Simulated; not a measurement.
# K3Ge: one candidate structure, part 2 of 4

Where does K3Ge go from the start given, NdTe3 type (Cmcm, No. 63)?

DFT PBE, scalar-relativistic, plane waves, PAW.

## (3) Rough relaxation on the coarse mesh


input.yaml

```yaml
crystal:
  lattice:
    - [2.3763875095, -13.8847539177, 0.0]
    - [2.3763875095, 13.8847539177, 0.0]
    - [0.0, 0.0, 4.7074282334]
  atoms:
    - { symbol: K, position: [0.29552, 0.70448, 0.75] }
    - { symbol: K, position: [0.70448, 0.29552, 0.25] }
    - { symbol: K, position: [0.57061, 0.42939, 0.75] }
    - { symbol: K, position: [0.42939, 0.57061, 0.25] }
    - { symbol: K, position: [0.07053, 0.92947, 0.25] }
    - { symbol: K, position: [0.92947, 0.07053, 0.75] }
    - { symbol: Ge, position: [0.1693, 0.8307, 0.75] }
    - { symbol: Ge, position: [0.8307, 0.1693, 0.25] }
basis:
  ecutwfc: 420
kpoints:
  mp_grid: { grid: [4, 4, 4] }
hamiltonian:
  xc: pbe
scf:
  occupations: { method: gaussian, width: 0.1 }
  lower_state_search: "off"
output:
  forces: true
  stress: true
  eigenvalues: true
relax:
  adjacent_minimum: "off"
  f_tol: 0.04
  max_steps: 70
  cell: { stress_tol: 0.4 }
```

On the command line:

```bash
$ dft run input.yaml --threads 1 --pin off --max-ram 2560MiB --backend cpu --events-out ev --progress --plain --runs-dir out
```

The program printed:

```text
Warning: RAYON_NUM_THREADS=1 ignored (pool sized by the plan → 1); use --threads N
basis.fft_grid_basis auto: the FFT boxes are laid along the combinations [[1, 1, 0], [0, 1, 0], [0, 0, 1]] of the cell's own vectors, 4.753, 14.087 and 4.707 Å long. The dense box has 32×96×32 points. Along the cell's own vectors, as sized, it would have 96×96×32, 3.00 times as many. Of the 8 symmetry operations that the crystal satisfies within crystal.symmetry.tolerance (time reversal apart; of a slab, those that keep its plane) the dense box along the cell's own vectors carries 8, and the one as laid loses 4 of those. basis.fft_grid_basis: typed keeps the cell's own vectors: state it where this run's energies or levels are differenced outside the engine with another run's, or held beside a run that keeps those vectors.
Engine: dft, x86_64-unknown-linux-gnu
Pseudopotentials: kind: paw
Pseudopotential: K, paw, valence charge 9, recommended cutoff 420 eV (normal), K.paw
Pseudopotential: Ge, paw, valence charge 14, recommended cutoff 420 eV (normal), Ge.paw
Functional definition: PBE
  parameter kappa = 0.804
  parameter beta = 0.06672455060314922
  exchange = pbe_x(kappa = kappa, mu = beta*pi^2/3)
  correlation = pbe_c(beta = beta)
Crystal: 8 atoms, lattice volume = 310.648 Å³
Basis set: ecut = 420 eV, 6055 PW (Γ), FFT grids on a1+a2, a2, a3, exchange–correlation on 64×192×64 points (8 copies of the dense FFT grid, shifted against one another)
Bands: 50, of which v1, the nominal top of the filled ones, is band 41 counted from 1 (40 counted from 0)
Symmetry: 8 space group operations
Space group: Cmcm (ITA 63), of the structure as read, at distance tolerance 6.8e-5 Å
k-points: 21 of 64
Non-local potential: K, projectors of the file, l = 0: 3, l = 1: 2, l = 2: 2
Non-local potential: Ge, projectors of the file, l = 0: 2, l = 1: 2, l = 2: 3, l = 3: 1
PAW form: soft (Blöchl's): semilocal exchange-correlation on the pseudo side does not see the compensation charge
PAW one-centre angular grid: K, 110 points (default); XC on 64 Gauss nodes
PAW one-centre angular grid: Ge, 590 points (default); XC on 64 Gauss nodes
Initial density: superposition of atomic densities (neutral atoms: chi_scale 0, normalization atom), corrected by the library's trained network
Initial wavefunctions: pseudopotential atomic-orbital guess
Functional: x = pbe(κ = 0.804, μ = 0.2195149727645171), c = pbe(β = 0.06672455060314922)
SCF iter   1: F=—  HF=-17813.930461 eV  |F-HF|=—  |Δ(HF+E_count)|=         —  Δρ=2.12e-3  dr2=1.49e-1  ethr=1.77e-3  ⟨swp⟩=10.2  Hψ=5270  notcnv=0
preconditioner: auto → Kerker (q_TF=auto, 2.185 Å⁻¹)  [metal: Δε(μ)=0.023 eV  Ē_g=4.283 eV  σ=0.100 eV  W_gap=0.13  n_scr=54 (ndim 8)  ℏωp=7.9 eV  f_vac=0.005  D(μ)=15.64/eV (n_scr^D=146)]
SCF iter   2: F=—  HF=-17813.927386 eV  |F-HF|=—  |Δ(HF+E_count)|=   3.08e-3  Δρ=1.02e-3  dr2=2.39e-2  ethr=1.82e-4  ⟨swp⟩=1.0  Hψ=1218  notcnv=0  defer=1
SCF iter   3: F=—  HF=-17813.926187 eV  |F-HF|=—  |Δ(HF+E_count)|=   1.20e-3  Δρ=3.85e-4  dr2=5.92e-3  ethr=2.92e-5  ⟨swp⟩=1.0  Hψ=987  notcnv=0  defer=1
SCF iter   4: F=—  HF=-17813.925897 eV  |F-HF|=—  |Δ(HF+E_count)|=   2.90e-4  Δρ=2.09e-4  dr2=7.63e-4  ethr=7.22e-6  ⟨swp⟩=1.6  Hψ=1007  notcnv=0  defer=1
SCF iter   5: F=—  HF=-17813.925848 eV  |F-HF|=—  |Δ(HF+E_count)|=   4.82e-5  Δρ=1.44e-4  dr2=1.18e-4  ethr=9.31e-7  ⟨swp⟩=2.0  Hψ=1727  notcnv=0  defer=1
SCF iter   6: F=—  HF=-17813.925764 eV  |F-HF|=—  |Δ(HF+E_count)|=   8.49e-5  Δρ=4.55e-5  dr2=2.21e-5  ethr=1.44e-7  ⟨swp⟩=2.0  Hψ=1705  notcnv=0  defer=1
SCF iter   7: F=—  HF=-17813.925955 eV  |F-HF|=—  |Δ(HF+E_count)|=   1.92e-4  Δρ=1.37e-5  dr2=5.21e-6  ethr=2.69e-8  ⟨swp⟩=2.0  Hψ=1133  notcnv=0  defer=1
SCF iter   8: F=—  HF=-17813.925955 eV  |F-HF|=—  |Δ(HF+E_count)|=   5.36e-7  Δρ=6.52e-6  dr2=8.48e-7  ethr=6.35e-9  ⟨swp⟩=2.0  Hψ=1726  notcnv=0  defer=1
SCF iter   9: F=-17813.925955 eV  HF=-17813.925955 eV  |F-HF|=1.40e-8  |Δ(HF+E_count)|=   5.61e-8  Δρ=1.77e-6  dr2=3.22e-8  ethr=1.22e-10  ⟨swp⟩=9.9  Hψ=4132  notcnv=0
SCF 1 converged in 9 iterations: F = -17813.925955 eV  dr2 = 3.22e-8
relax step   1: F+E_penalty+E_count = -17813.92595479 eV  Δ(F+E_penalty+E_count) = +0.000e0 eV  max|allowed force component| = 6.628e-1 eV/Å  Δτ_max = 0.0000 Å  P = +2.233 GPa  Ω = 310.648 Å³  (9 SCF iters, dr2 threshold 1.00e-7 eV, accepted)
Crystal: 8 atoms, lattice volume = 337.926 Å³
Basis set: ecut = 420 eV, 6607 PW (Γ), FFT grids on a1+a2, a2, a3, exchange–correlation on 64×192×64 points (8 copies of the dense FFT grid, shifted against one another)
Initial density: handed on by an earlier stage of this run
Initial wavefunctions: those handed on with the density
SCF iter   1: F=—  HF=-17815.329484 eV  |F-HF|=—  |Δ(HF+E_count)|=         —  Δρ=1.16e-2  dr2=9.25e0  ethr=3.10e-3  ⟨swp⟩=8.6  Hψ=3941  notcnv=0
preconditioner: auto → Resta (q_TF=auto, 2.155 Å⁻¹)  ε∞=3.7  [insulator: Δε(μ)=0.280 eV  Ē_g=4.628 eV  σ=0.100 eV  W_gap=0.92  n_scr=62 (ndim 8)  ℏωp=7.6 eV  f_vac=0.008  D(μ)=2.70/eV (n_scr^D=4)  ε∞_Penn≈3.7]
SCF iter   2: F=—  HF=-17815.070609 eV  |F-HF|=—  |Δ(HF+E_count)|=   2.59e-1  Δρ=1.00e-2  dr2=9.16e0  ethr=3.10e-3  ⟨swp⟩=3.2  Hψ=1839  notcnv=0  defer=67
preconditioner: auto → Kerker (q_TF=auto, 2.155 Å⁻¹)  [metal: Δε(μ)=0.029 eV  Ē_g=4.055 eV  σ=0.100 eV  W_gap=0.16  n_scr=62 (ndim 8)  ℏωp=7.6 eV  f_vac=0.007  D(μ)=16.78/eV (n_scr^D=166)]
SCF iter   3: F=—  HF=-17814.558769 eV  |F-HF|=—  |Δ(HF+E_count)|=   5.12e-1  Δρ=2.84e-3  dr2=2.31e-1  ethr=3.10e-3  ⟨swp⟩=2.7  Hψ=1300  notcnv=0  defer=66
SCF iter   4: F=—  HF=-17814.553939 eV  |F-HF|=—  |Δ(HF+E_count)|=   4.83e-3  Δρ=1.67e-3  dr2=2.75e-1  ethr=2.82e-4  ⟨swp⟩=1.6  Hψ=1177  notcnv=0  defer=65
SCF iter   5: F=—  HF=-17814.540010 eV  |F-HF|=—  |Δ(HF+E_count)|=   1.39e-2  Δρ=6.74e-4  dr2=2.70e-2  ethr=2.82e-4  ⟨swp⟩=1.2  Hψ=1041  notcnv=0  defer=65
SCF iter   6: F=—  HF=-17814.538438 eV  |F-HF|=—  |Δ(HF+E_count)|=   1.57e-3  Δρ=1.84e-4  dr2=5.27e-4  ethr=3.29e-5  ⟨swp⟩=1.7  Hψ=1015  notcnv=0  defer=65
SCF iter   7: F=—  HF=-17814.538626 eV  |F-HF|=—  |Δ(HF+E_count)|=   1.88e-4  Δρ=9.87e-5  dr2=8.14e-5  ethr=6.43e-7  ⟨swp⟩=2.0  Hψ=1772  notcnv=0  defer=65
SCF iter   8: F=—  HF=-17814.538616 eV  |F-HF|=—  |Δ(HF+E_count)|=   1.01e-5  Δρ=4.15e-5  dr2=1.38e-5  ethr=9.92e-8  ⟨swp⟩=2.0  Hψ=1719  notcnv=0  defer=65
SCF iter   9: F=-17814.538618 eV  HF=-17814.538617 eV  |F-HF|=2.86e-7  |Δ(HF+E_count)|=   1.75e-6  Δρ=1.07e-5  dr2=7.30e-7  ethr=9.76e-10  ⟨swp⟩=11.6  Hψ=5785  notcnv=0
SCF 2 converged in 9 iterations: F = -17814.538618 eV  dr2 = 7.30e-7
relax step   2: F+E_penalty+E_count = -17814.53861774 eV  Δ(F+E_penalty+E_count) = -6.127e-1 eV  max|allowed force component| = 4.361e-1 eV/Å  Δτ_max = 0.1946 Å  P = +1.274 GPa  Ω = 337.926 Å³  energy of the carried Pulay correction = -8.193e-4 eV  (9 SCF iters, dr2 threshold 8.00e-7 eV, accepted)
Crystal: 8 atoms, lattice volume = 365.878 Å³
Basis set: ecut = 420 eV, 7139 PW (Γ), FFT grids on a1+a2, a2, a3, exchange–correlation on 64×192×64 points (8 copies of the dense FFT grid, shifted against one another)
SCF iter   1: F=—  HF=-17815.494776 eV  |F-HF|=—  |Δ(HF+E_count)|=         —  Δρ=1.27e-2  dr2=4.78e0  ethr=3.10e-3  ⟨swp⟩=10.2  Hψ=4608  notcnv=0
preconditioner: auto → LDOS  [insulator: Δε(μ)=0.251 eV  Ē_g=4.458 eV  σ=0.100 eV  W_gap=0.87  n_scr=62 (ndim 8)  ℏωp=7.3 eV  f_vac=0.017  D(μ)=2.69/eV (n_scr^D=4)  ε∞_Penn≈3.7  β→1.0]
SCF iter   2: F=—  HF=-17822.258083 eV  |F-HF|=—  |Δ(HF+E_count)|=    6.76e0  Δρ=3.63e-2  dr2=1.14e2  ethr=3.10e-3  ⟨swp⟩=5.5  Hψ=2431  notcnv=0  defer=60  recentre
SCF iter   3: F=—  HF=-17815.121076 eV  |F-HF|=—  |Δ(HF+E_count)|=    7.14e0  Δρ=6.79e-3  dr2=1.57e0  ethr=3.10e-3  ⟨swp⟩=4.0  Hψ=2572  notcnv=0  defer=51
SCF iter   4: F=—  HF=-17814.988765 eV  |F-HF|=—  |Δ(HF+E_count)|=   1.32e-1  Δρ=1.17e-3  dr2=1.84e-2  ethr=1.92e-3  ⟨swp⟩=2.9  Hψ=1420  notcnv=0  defer=51
SCF iter   5: F=—  HF=-17814.988285 eV  |F-HF|=—  |Δ(HF+E_count)|=   4.80e-4  Δρ=3.81e-4  dr2=6.38e-4  ethr=2.24e-5  ⟨swp⟩=2.0  Hψ=1220  notcnv=0  defer=56
SCF iter   6: F=—  HF=-17814.988674 eV  |F-HF|=—  |Δ(HF+E_count)|=   3.89e-4  Δρ=1.25e-4  dr2=1.02e-4  ethr=7.78e-7  ⟨swp⟩=2.0  Hψ=1755  notcnv=0  defer=56
SCF iter   7: F=—  HF=-17814.988681 eV  |F-HF|=—  |Δ(HF+E_count)|=   7.01e-6  Δρ=4.81e-5  dr2=1.14e-5  ethr=1.25e-7  ⟨swp⟩=2.0  Hψ=1717  notcnv=0  defer=56
SCF iter   8: F=—  HF=-17814.988688 eV  |F-HF|=—  |Δ(HF+E_count)|=   7.43e-6  Δρ=1.76e-5  dr2=2.17e-6  ethr=1.39e-8  ⟨swp⟩=2.0  Hψ=1718  notcnv=0  defer=56
SCF iter   9: F=-17814.988689 eV  HF=-17814.988689 eV  |F-HF|=3.27e-8  |Δ(HF+E_count)|=   5.50e-7  Δρ=7.40e-6  dr2=2.85e-7  ethr=9.76e-10  ⟨swp⟩=13.0  Hψ=4411  notcnv=0
SCF 3 converged in 9 iterations: F = -17814.988689 eV  dr2 = 2.85e-7
relax step   3: F+E_penalty+E_count = -17814.98868877 eV  Δ(F+E_penalty+E_count) = -4.501e-1 eV  max|allowed force component| = 9.603e-2 eV/Å  Δτ_max = 0.1865 Å  P = +0.584 GPa  Ω = 365.878 Å³  energy of the carried Pulay correction = -1.591e-3 eV  (9 SCF iters, dr2 threshold 8.00e-7 eV, accepted)
[... 15 lines left out ...]
relax step   4: F+E_penalty+E_count = -17815.15881252 eV  Δ(F+E_penalty+E_count) = -1.701e-1 eV  max|allowed force component| = 2.144e-1 eV/Å  Δτ_max = 0.1552 Å  P = +0.173 GPa  Ω = 383.717 Å³  energy of the carried Pulay correction = -2.051e-3 eV  (9 SCF iters, dr2 threshold 8.00e-7 eV, accepted)
[... 12 lines left out ...]
relax step   5: F+E_penalty+E_count = -17815.19903117 eV  Δ(F+E_penalty+E_count) = -4.022e-2 eV  max|allowed force component| = 9.343e-2 eV/Å  Δτ_max = 0.1438 Å  P = +0.011 GPa  Ω = 391.117 Å³  energy of the carried Pulay correction = -2.235e-3 eV  (7 SCF iters, dr2 threshold 8.00e-7 eV, accepted)
[... 11 lines left out ...]
relax step   6: F+E_penalty+E_count = -17815.19827096 eV  Δ(F+E_penalty+E_count) = +7.602e-4 eV  max|allowed force component| = 6.629e-2 eV/Å  Δτ_max = 0.1183 Å  P = +0.057 GPa  Ω = 388.998 Å³  energy of the carried Pulay correction = -2.183e-3 eV  (6 SCF iters, dr2 threshold 5.46e-7 eV, rejected (line search))
[... 13 lines left out ...]
relax step   7: F+E_penalty+E_count = -17815.20688669 eV  Δ(F+E_penalty+E_count) = -7.856e-3 eV  max|allowed force component| = 1.434e-2 eV/Å  Δτ_max = 0.0592 Å  P = -0.009 GPa  Ω = 390.290 Å³  energy of the carried Pulay correction = -2.215e-3 eV  (7 SCF iters, accepted)
Basis set: ecut = 420 eV, 7605 PW (Γ), FFT grids on a1+a2, a2, a3, exchange–correlation on 80×180×80 points (8 copies of the dense FFT grid, shifted against one another)
Initial wavefunctions: pseudopotential atomic-orbital guess (no wavefunctions were taken with the density)
iter 1 solved again at ethr=8.07e-6 eV; its pass at ethr=3.10e-3 eV (dr2=6.62e-3 eV) is discarded
SCF iter   1: F=—  HF=-17814.941007 eV  |F-HF|=—  |Δ(HF+E_count)|=         —  Δρ=2.47e-3  dr2=6.21e-3  ethr=8.07e-6  ⟨swp⟩=1.9  Hψ=6274  notcnv=0
preconditioner: auto → LDOS  [metal: Δε(μ)=0.091 eV  Ē_g=4.224 eV  σ=0.100 eV  W_gap=0.48  n_scr=62 (ndim 8)  ℏωp=7.0 eV  f_vac=0.017  D(μ)=3.44/eV (n_scr^D=14)  β→1.0]
SCF iter   2: F=—  HF=-17815.260071 eV  |F-HF|=—  |Δ(HF+E_count)|=   3.19e-1  Δρ=7.51e-4  dr2=8.08e-3  ethr=7.58e-6  ⟨swp⟩=3.0  Hψ=2033  notcnv=0
SCF iter   3: F=—  HF=-17815.254205 eV  |F-HF|=—  |Δ(HF+E_count)|=   5.87e-3  Δρ=3.58e-4  dr2=1.05e-3  ethr=7.58e-6  ⟨swp⟩=2.0  Hψ=1776  notcnv=0
SCF iter   4: F=—  HF=-17815.257568 eV  |F-HF|=—  |Δ(HF+E_count)|=   3.36e-3  Δρ=1.83e-4  dr2=3.79e-4  ethr=1.28e-6  ⟨swp⟩=2.0  Hψ=1776  notcnv=0
SCF iter   5: F=—  HF=-17815.257788 eV  |F-HF|=—  |Δ(HF+E_count)|=   2.20e-4  Δρ=4.42e-5  dr2=1.71e-5  ethr=4.63e-7  ⟨swp⟩=2.0  Hψ=1777  notcnv=0
SCF iter   6: F=—  HF=-17815.257821 eV  |F-HF|=—  |Δ(HF+E_count)|=   3.22e-5  Δρ=1.64e-5  dr2=2.55e-6  ethr=2.09e-8  ⟨swp⟩=2.0  Hψ=1601  notcnv=0
SCF iter   7: F=—  HF=-17815.257706 eV  |F-HF|=—  |Δ(HF+E_count)|=   1.15e-4  Δρ=4.04e-6  dr2=8.03e-8  ethr=3.10e-9  ⟨swp⟩=2.0  Hψ=1484  notcnv=0
SCF iter   8: F=—  HF=-17815.257706 eV  |F-HF|=—  |Δ(HF+E_count)|=   1.03e-7  Δρ=1.64e-6  dr2=1.96e-8  ethr=9.79e-11  ⟨swp⟩=2.0  Hψ=1785  notcnv=0
SCF iter   9: F=-17815.257706 eV  HF=-17815.257706 eV  |F-HF|=1.49e-10  |Δ(HF+E_count)|=   5.59e-9  Δρ=4.18e-7  dr2=1.01e-9  ethr=6.24e-12  ⟨swp⟩=6.4  Hψ=3539  notcnv=0
SCF 8 converged in 9 iterations: F = -17815.257706 eV  dr2 = 1.01e-9
relax step   8: F+E_penalty+E_count = -17815.25770594 eV  Δ(F+E_penalty+E_count) = -5.082e-2 eV  max|allowed force component| = 1.390e-2 eV/Å  Δτ_max = 0.0000 Å  P = +0.233 GPa  Ω = 390.290 Å³  stress off target by 3.54e-1 GPa  SCF on the basis re-selected at this cell (its energy is not comparable with the rows above)  (9 SCF iters)
basis re-selected at this cell: Δ(F+E_penalty+E_count) = -5.082e-2 eV, ΔP = +0.242 GPa vs the last step (what re-selecting the basis moved, of the pressure what is left beyond the Pulay correction that the steps carried, after the strain that the cell walked since its last selection, with what the two solves' SCF thresholds leave and, on support functions, any second-order correction that the steps lacked; it is no measure of the basis error at this ecutwfc). The dense FFT grid was sized anew with the basis: this SCF ran on 40×90×40 points, the steps before it on 32×96×32, so part of this shift can come from that change (see relax.cell in the input reference). This SCF's stress stands 3.54e-1 GPa from its target on what of the cell is left free (relax.cell.stress_tol is 4.00e-1 GPa) and its largest allowed force component is 1.39e-2 eV/Å (relax.f_tol is 4.00e-2 eV/Å): within both
SCF converged after 9 iterations
Free energy (F): -17815.257706 eV
Harris-Foulkes:  -17815.257706 eV  (|F-HF|=1.49e-10)
Internal energy: -17815.240429 eV  (E = F + TS)
E sigma→0 (E₀):  -17815.249068 eV
Entropy (-TS):   -0.017277 eV (-2.160 meV/atom)
Fermi energy:    2.879934 eV
--- Per-component energies (eV) ---
  E_band       = -1184.332529
  E_kinetic    = 1737.077972
  E_local      = -10387.237507  (includes V_loc(G=0)·N_el)
  E_nonlocal   = 908.573543
  E_hartree    = 4227.351831
  E_xc         = -954.696632
  E_vxc        = -1108.420880  (∫ρ·V_xc dr)
  E_paw        = -8725.202378  (= ΣΔE_a)
  E_vpaw       = -789.030620  (= ΣTr[D̂ρ^β])
  E_aug_tail   = 0.000606  (compensation charges beyond the density's cutoff)
  E_ewald      = -4621.107864
  E_smearing   = -0.017277  (= −TS)
  E_closure    = -0.000000  (closes the sum)
  Σ components = -17815.257706   (vs F -17815.257706, Δ=0.00e0)
--- Forces (eV/Å), atoms counted from 1 ---
  atom   1  K      0.00000000     0.00561428     0.00000000
  atom   2  K     -0.00000000    -0.00561428     0.00000000
  atom   3  K      0.00000000    -0.00071529     0.00000000
  atom   4  K     -0.00000000     0.00071529     0.00000000
  atom   5  K     -0.00000000     0.00755148     0.00000000
  atom   6  K      0.00000000    -0.00755148     0.00000000
  atom   7  Ge    -0.00000000    -0.01390381     0.00000000
  atom   8  Ge     0.00000000     0.01390381     0.00000000
  max |Σ_I F_I| component: 2.22e-18 eV/Å
--- Stress (GPa, compression-positive) ---
        0.344954       0.000000       0.000000
        0.000000      -0.000423      -0.000000
        0.000000      -0.000000       0.354494
  P = ⅓ Tr σ = 0.2330 GPa (2.330 kbar)
--- Band table (eV; the first three rows and the last of 21) ---
  k-point 0: bands = ["-28.5731", "-28.5718", "-28.5380", "-28.5379", "-28.1975", "-28.1912", "-21.0025", "-21.0025", "-21.0012", "-21.0012", "-20.9631", "-20.9631", "-20.9585", "-20.9585", "-20.9447", "-20.9447", "-12.2022", "-12.2007", "-12.1949", "-12.1933", "-12.0986", "-12.0687", "-12.0157", "-12.0136", "-11.9614", "-11.9589", "-11.9584", "-11.9540", "-11.6999", "-11.6972", "-11.6968", "-11.6797", "-11.6565", "-11.6524", "-4.2386", "-4.1783", "1.2190", "2.2053", "2.3128", "3.0755", "3.0859", "3.1296", "3.1445", "3.5152", "4.3843", "4.9243", "5.5093", "5.7076", "5.7644", "5.8291"]
  k-point 1: bands = ["-28.5685", "-28.5674", "-28.5424", "-28.5423", "-28.1965", "-28.1920", "-21.0025", "-21.0025", "-21.0012", "-21.0012", "-20.9631", "-20.9631", "-20.9584", "-20.9584", "-20.9447", "-20.9447", "-12.1844", "-12.1792", "-12.1766", "-12.1704", "-12.0868", "-12.0631", "-12.0239", "-12.0212", "-11.9862", "-11.9859", "-11.9844", "-11.9828", "-11.7071", "-11.7021", "-11.6900", "-11.6716", "-11.6586", "-11.6585", "-4.1811", "-4.1390", "1.5175", "2.0678", "2.1626", "2.6043", "3.1019", "3.1116", "3.1196", "3.8261", "4.6860", "4.7315", "5.2123", "5.7852", "5.9365", "6.0113"]
  k-point 2: bands = ["-28.5605", "-28.5605", "-28.5496", "-28.5496", "-28.1942", "-28.1942", "-21.0025", "-21.0025", "-21.0012", "-21.0012", "-20.9631", "-20.9631", "-20.9584", "-20.9584", "-20.9447", "-20.9447", "-12.1580", "-12.1580", "-12.1413", "-12.1413", "-12.0624", "-12.0624", "-12.0370", "-12.0370", "-12.0184", "-12.0184", "-12.0174", "-12.0174", "-11.7096", "-11.7096", "-11.6740", "-11.6740", "-11.6631", "-11.6631", "-4.1103", "-4.1103", "1.7768", "1.7768", "2.3442", "2.3442", "3.1516", "3.1516", "3.3347", "3.3347", "4.7571", "4.7571", "5.8719", "5.8719", "6.2176", "6.2176"]
  k-point 20: bands = ["-28.5605", "-28.5605", "-28.5496", "-28.5496", "-28.1942", "-28.1942", "-21.0025", "-21.0025", "-21.0012", "-21.0012", "-20.9631", "-20.9631", "-20.9584", "-20.9584", "-20.9447", "-20.9447", "-12.1580", "-12.1580", "-12.1413", "-12.1413", "-12.0626", "-12.0626", "-12.0367", "-12.0367", "-12.0185", "-12.0185", "-12.0174", "-12.0174", "-11.7096", "-11.7096", "-11.6740", "-11.6740", "-11.6631", "-11.6631", "-4.1102", "-4.1102", "1.7186", "1.7186", "2.5441", "2.5441", "3.1134", "3.1134", "3.1516", "3.1516", "4.9460", "4.9460", "5.6889", "5.6889", "6.0891", "6.0891"]
--- Relaxed structure (7 steps of the walk, 6 accepted, 1 SCFs on fresh bases) ---
  F+E_penalty+E_count = -17815.25770594 eV   max|allowed force component| = 1.390e-2 eV/Å   (the final SCF, on the basis selected at the relaxed cell)
  cell:  # Å, volume = 390.2901 Å³
    - [2.748809349856706, -13.023897542352985, 0.0]
    - [2.748809349856706, 13.023897542352985, 0.0]
    - [0.0, 0.0, 5.45094718388698]
  atoms:
    - { symbol: K, position: [0.28984736786024756, 0.7101526321397524, 0.75] }
    - { symbol: K, position: [0.7101526321397524, 0.28984736786024756, 0.25] }
    - { symbol: K, position: [0.5800784568714492, 0.4199215431285508, 0.75] }
    - { symbol: K, position: [0.4199215431285508, 0.5800784568714492, 0.25] }
    - { symbol: K, position: [0.07709800484250234, 0.9229019951574977, 0.25] }
    - { symbol: K, position: [0.9229019951574977, 0.07709800484250234, 0.75] }
    - { symbol: Ge, position: [0.15520256522023979, 0.8447974347797602, 0.75] }
    - { symbol: Ge, position: [0.8447974347797602, 0.15520256522023979, 0.25] }
```

Wall time 80 s (1 thread of Intel Xeon Platinum 8559C (Emerald Rapids), shared host); peak memory 0.76 GiB.

Step by step:

```csv
step,energy from step 1 (eV/cell),largest force component (eV/Å),pressure (GPa),volume (Å³)
1,0.0000,0.6628,2.23,310.65
2,-0.6127,0.4361,1.27,337.93
3,-1.0627,0.0960,0.58,365.88
4,-1.2329,0.2144,0.17,383.72
5,-1.2731,0.0934,0.01,391.12
6,-1.2723,0.0663,0.06,389.00
7,-1.2809,0.0143,-0.01,390.29
8,-1.3318,0.0139,0.23,390.29
```

Step 1 is the start. Step 8 repeats the geometry before it on a plane-wave basis chosen anew for that cell, so its energy need not be comparable with the rows above. Step 6 was tried and not accepted.

Lengths and angles in the start's conventional setting:

|  | before | after | change |
| --- | --- | --- | --- |
| a (Å) | 4.753 | 5.498 | +15.7 % |
| b (Å) | 27.770 | 26.048 | -6.2 % |
| c (Å) | 4.707 | 5.451 | +15.8 % |
| volume (Å³/atom) | 38.83 | 48.79 | +25.6 % |
| shortest distance (Å) | 3.345 | 3.374 | +0.9 % |
| space group (0.01 Å) | Cmcm | Cmcm | same |

The run keeps the 8 symmetry operations of the start, so it could not have lowered the symmetry.

[end of part 2 of 4]
